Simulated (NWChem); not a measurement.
Molecule: C4N4O4Si; SMILES O=C=N[Si](N=C=O)(N=C=O)N=C=O

```xyz
13

O      2.3629     2.3629     2.3624
C      1.6825     1.6825     1.6823
N      0.9835     0.9835     0.9836
Si     0.0000     0.0000     0.0000
N      0.9835    -0.9835    -0.9836
C      1.6825    -1.6825    -1.6823
O      2.3629    -2.3629    -2.3624
N     -0.9835     0.9835    -0.9836
C     -1.6825     1.6825    -1.6823
O     -2.3629     2.3629    -2.3624
N     -0.9835    -0.9835     0.9836
C     -1.6825    -1.6825     1.6823
O     -2.3629    -2.3629     2.3624
```
Atoms are numbered in this order, from 1.

Computed with NWChem. All runs use the structure optimised with PBE-D3(BJ)/def2-SVP. No frequency run checked for a minimum. Level: B3LYP/def2-SVP with SMD (1 M gas to 1 M solution), gas-phase geometry. Reactions with the solvent are ignored.

```json
[
 {"solvent": "water", "dielectric constant": "78.4", "solvation free energy (kcal/mol)": "9.1", "cavity-dispersion-structure term (kcal/mol)": "17.5"},
 {"solvent": "1,4-dioxane", "dielectric constant": "2.21", "solvation free energy (kcal/mol)": "-2.3", "cavity-dispersion-structure term (kcal/mol)": "0.1"},
 {"solvent": "acetonitrile", "dielectric constant": "35.7", "solvation free energy (kcal/mol)": "-1.9", "cavity-dispersion-structure term (kcal/mol)": "3.0"},
 {"solvent": "diethyl ether", "dielectric constant": "4.24", "solvation free energy (kcal/mol)": "-4.8", "cavity-dispersion-structure term (kcal/mol)": "-1.4"}
]
```
